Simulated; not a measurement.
# O on a Os(111) slab cut from the Fm-3m phase: an adsorbate along a line and in height

Program: an electronic-structure code. Level of theory: DFT PBE, scalar-relativistic, plane waves, PAW. These are calculated values, not measurements.

## (1) The system as given

Symmetry: Fm-3m, No. 225, cubic system. The conventional cell has a = 3.890 Å, b = 3.890 Å, c = 3.890 Å, α = 90.00°, β = 90.00°, γ = 90.00°. Os (site symmetry m-3m) is surrounded by 12 Os at 2.75 Å.

Coordinates:

```
CELL_PARAMETERS angstrom
0.00000 1.94500 1.94500
1.94500 0.00000 1.94500
1.94500 1.94500 0.00000
ATOMIC_POSITIONS crystal
Os 0.00000 0.00000 0.00000
```

Source of the structure: the Crystallography Open Database.

## (7) Setting up the map

Atoms count from 1 in the order of the input.

O is moved along a line over the surface and along the normal, above a rigid substrate.

- position of O4 along the long diagonal of the hexagonal surface cell, from above Os3: 9 values from 0.00 to 4.20 Å, periodic
- height of O4 above the plane of Os3: 8 values from 0.95 to 3.85 Å

Nothing else is relaxed. Points are written as (first, second).

(The set-up runs are not shown.)

## (8) Grid point (0.00 Å, 1.93 Å)

The input, input.yaml:

```yaml
crystal:
  lattice:
    - [2.7264182952, 0.0, 0.0]
    - [-1.3632091476, 2.361147505, 0.0]
    - [0.0, 0.0, 21.2867943018]
  atoms:
    - { symbol: Os, position: [0.6666666667, 0.3333333333, 0.1879099287] }
    - { symbol: Os, position: [0.3333333333, 0.6666666667, 0.2886025112] }
    - { symbol: Os, position: [0.0, 0.0, 0.3892927316] }
    - { symbol: O, position: [0.0, 0.0, 0.4799592723], spin: 2.0 }
basis:
  ecutwfc: 420
kpoints:
  mp_grid: { grid: [12, 12, 1] }
hamiltonian:
  xc: pbe
scf:
  occupations: { method: gaussian, width: 0.1 }
output:
  forces: true
  eigenvalues: true
  populations: true
magnetization:
  spin_polarized: true
efield:
  axis: 3
  dipole_correction: true
  ramp_width: 0.04
```

Run with:

```console
$ dft run input.yaml --threads 1 --pin off --max-ram 3072MiB --backend cpu --events-out ev --progress --plain --runs-dir out
```

Q: Estimate wall time and peak memory on 1 thread of AMD EPYC 9R45 (Zen 5), shared host.

About 7.7 s, with a peak of 0.56 GiB.
